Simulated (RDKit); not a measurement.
# CH9BNP (SMILES C[NH2+][BH2-]P): UFF

We compute a structure relaxation of CH9BNP. Input form: a Python script.

The results are computed with RDKit 2026.09.1.

2 further runs of the same task are left out: 2 set aside as unsound or not needed.

### 1 The system as given

CH9BNP: 13 atoms, total charge 0, spin state singlet. As SMILES, `C[NH2+][BH2-]P`. Geometry: relaxed at GFN2-xTB. This is one conformer, not always the lowest. The run starts from this shape.

Bond lengths: C1–N2 1.461 Å, N2–B3 1.633 Å, B3–P4 1.980 Å, C1–H5 1.088 Å, C1–H6 1.092 Å, C1–H7 1.088 Å, N2–H8 1.018 Å, N2–H9 1.018 Å, B3–H10 1.187 Å, B3–H11 1.189 Å, P4–H12 1.387 Å, P4–H13 1.378 Å. Some angles: C1–N2–B3 115.1°, N2–B3–P4 103.2°, C1–N2–H8 110.5°, C1–N2–H9 110.8°, B3–N2–H8 106.6°, B3–N2–H9 105.9°, N2–C1–H5 109.0°, N2–C1–H6 112.0°, N2–C1–H7 109.0°, N2–B3–H10 107.6°.

### 2 A structure relaxation at UFF

Input file mol.sdf:

```

     RDKit          3D

 13 12  0  0  0  0  0  0  0  0999 V2000
   -0.3089    1.7218   -0.6921 C   0  0  0  0  0  0  0  0  0  0  0  0
   -0.4273    0.5833    0.2152 N   0  0  0  0  0  0  0  0  0  0  0  0
    0.6076   -0.6460   -0.0773 B   0  0  0  0  0  0  0  0  0  0  0  0
    0.1938   -1.9374    1.3656 P   0  0  0  0  0  0  0  0  0  0  0  0
    0.7025    2.1182   -0.6315 H   0  0  0  0  0  0  0  0  0  0  0  0
   -1.0228    2.5116   -0.4514 H   0  0  0  0  0  0  0  0  0  0  0  0
   -0.4783    1.3811   -1.7114 H   0  0  0  0  0  0  0  0  0  0  0  0
   -1.3651    0.1898    0.1742 H   0  0  0  0  0  0  0  0  0  0  0  0
   -0.2571    0.8691    1.1774 H   0  0  0  0  0  0  0  0  0  0  0  0
    0.3727   -1.0611   -1.1641 H   0  0  0  0  0  0  0  0  0  0  0  0
    1.7074   -0.2171    0.0622 H   0  0  0  0  0  0  0  0  0  0  0  0
   -0.8376   -2.6175    0.7352 H   0  0  0  0  0  0  0  0  0  0  0  0
    1.1131   -2.8960    0.9980 H   0  0  0  0  0  0  0  0  0  0  0  0
  2  1  1  0
  3  2  1  0
  4  3  1  0
  5  1  1  0
  6  1  1  0
  7  1  1  0
  8  2  1  0
  9  2  1  0
 10  3  1  0
 11  3  1  0
 12  4  1  0
 13  4  1  0
M  CHG  2   2   1   3  -1
M  END
$$$$
```

Input file job.py:

```python
# UFF minimise with RDKit
import json
import numpy as np
from rdkit import Chem
from rdkit.Chem import AllChem

m = Chem.MolFromMolFile("mol.sdf", removeHs=False)
symbols = [a.GetSymbol() for a in m.GetAtoms()]
start = m.GetConformer().GetPositions().copy()

ff = AllChem.UFFGetMoleculeForceField(m)
e0 = ff.CalcEnergy()
print(f"start   E = {e0:.5f} kcal/mol")
path, flag, n = [], 1, 0
while flag and n < 2000:
    flag = ff.Minimize(maxIts=20, forceTol=0.0001)
    n += 20
    path.append((n, ff.CalcEnergy(), m.GetConformer().GetPositions().tolist()))
    print(f"{n:5d}   E = {path[-1][1]:.5f} kcal/mol")
print("converged" if flag == 0 else "iteration limit reached")
final = m.GetConformer().GetPositions()
for a, p in zip(symbols, final):
    print(f"{a:<2} {p[0]:11.5f} {p[1]:11.5f} {p[2]:11.5f}")
print(f"energy gained {e0 - path[-1][1]:.4f} kcal/mol")
json.dump(dict(symbols=symbols, start=start.tolist(), start_energy=e0, energy=path[-1][1], final=final.tolist(), path=path, success=flag == 0), open("results.json", "w"))
```

Run with:

```sh
$ python job.py
```

Standard output:

```text
start   E = 15.37036 kcal/mol
   20   E = 3.23557 kcal/mol
   40   E = 2.98995 kcal/mol
   60   E = 2.98148 kcal/mol
   80   E = 2.97748 kcal/mol
  100   E = 2.97437 kcal/mol
  120   E = 2.97277 kcal/mol
  140   E = 2.97225 kcal/mol
  160   E = 2.97191 kcal/mol
  180   E = 2.97186 kcal/mol
  200   E = 2.97183 kcal/mol
  220   E = 2.97182 kcal/mol
  240   E = 2.97182 kcal/mol
  260   E = 2.97181 kcal/mol
  280   E = 2.97181 kcal/mol
  300   E = 2.97181 kcal/mol
  320   E = 2.97181 kcal/mol
  340   E = 2.97181 kcal/mol
  360   E = 2.97181 kcal/mol
converged
C     -0.26983     1.63669    -0.72339
N     -0.45384     0.57291     0.26617
B      0.55199    -0.57740     0.04497
P      0.27794    -1.96258     1.38013
H      0.75033     2.07511    -0.64835
H     -1.00637     2.44822    -0.53859
H     -0.43485     1.25129    -1.75431
H     -1.42830     0.20081     0.18631
H     -0.31721     0.97282     1.22314
H      0.40185    -1.05074    -1.04028
H      1.66906    -0.16955     0.14177
H     -0.91090    -2.49210     0.73426
H      1.17014    -2.90567     0.72816
energy gained 12.3986 kcal/mol
```

Wall time 0.35 s (1 thread of Arm Neoverse V1, shared host).

The path in brief:

```
step  energy from the first frame kept (eV)
  20                                 0.0000
  40                                -0.0106
  60                                -0.0110
  80                                -0.0112
 100                                -0.0113
 120                                -0.0114
 140                                -0.0114
 160                                -0.0114
 180                                -0.0114
 200                                -0.0114
 220                                -0.0114
 240                                -0.0114
 260                                -0.0114
 280                                -0.0114
 300                                -0.0114
 320                                -0.0114
 340                                -0.0114
 360                                -0.0114
```

After the run. Bond lengths: C1–N2 1.464 Å, N2–B3 1.544 Å, B3–P4 1.943 Å, C1–H5 1.113 Å, C1–H6 1.111 Å, C1–H7 1.113 Å, N2–H8 1.046 Å, N2–H9 1.046 Å, B3–H10 1.193 Å, B3–H11 1.193 Å, P4–H12 1.453 Å, P4–H13 1.453 Å. Some angles: C1–N2–B3 111.3°, N2–B3–P4 109.9°, C1–N2–H8 108.9°, C1–N2–H9 108.9°, B3–N2–H8 109.3°, B3–N2–H9 109.3°, N2–C1–H5 110.8°, N2–C1–H6 109.6°, N2–C1–H7 110.8°, N2–B3–H10 110.1°.

### 3 What came out

Level: UFF.

| quantity | value |
| --- | --- |
| steric energy (arbitrary zero) | 0.00474 Eh |

At the final geometry: Bond lengths: C1–N2 1.464 Å, N2–B3 1.544 Å, B3–P4 1.943 Å, C1–H5 1.113 Å, C1–H6 1.111 Å, C1–H7 1.113 Å, N2–H8 1.046 Å, N2–H9 1.046 Å, B3–H10 1.193 Å, B3–H11 1.193 Å, P4–H12 1.453 Å, P4–H13 1.453 Å. Some angles: C1–N2–B3 111.3°, N2–B3–P4 109.9°, C1–N2–H8 108.9°, C1–N2–H9 108.9°, B3–N2–H8 109.3°, B3–N2–H9 109.3°, N2–C1–H5 110.8°, N2–C1–H6 109.6°, N2–C1–H7 110.8°, N2–B3–H10 110.1°. The optimisation took 360 steps and changed the energy by -0.538 eV.
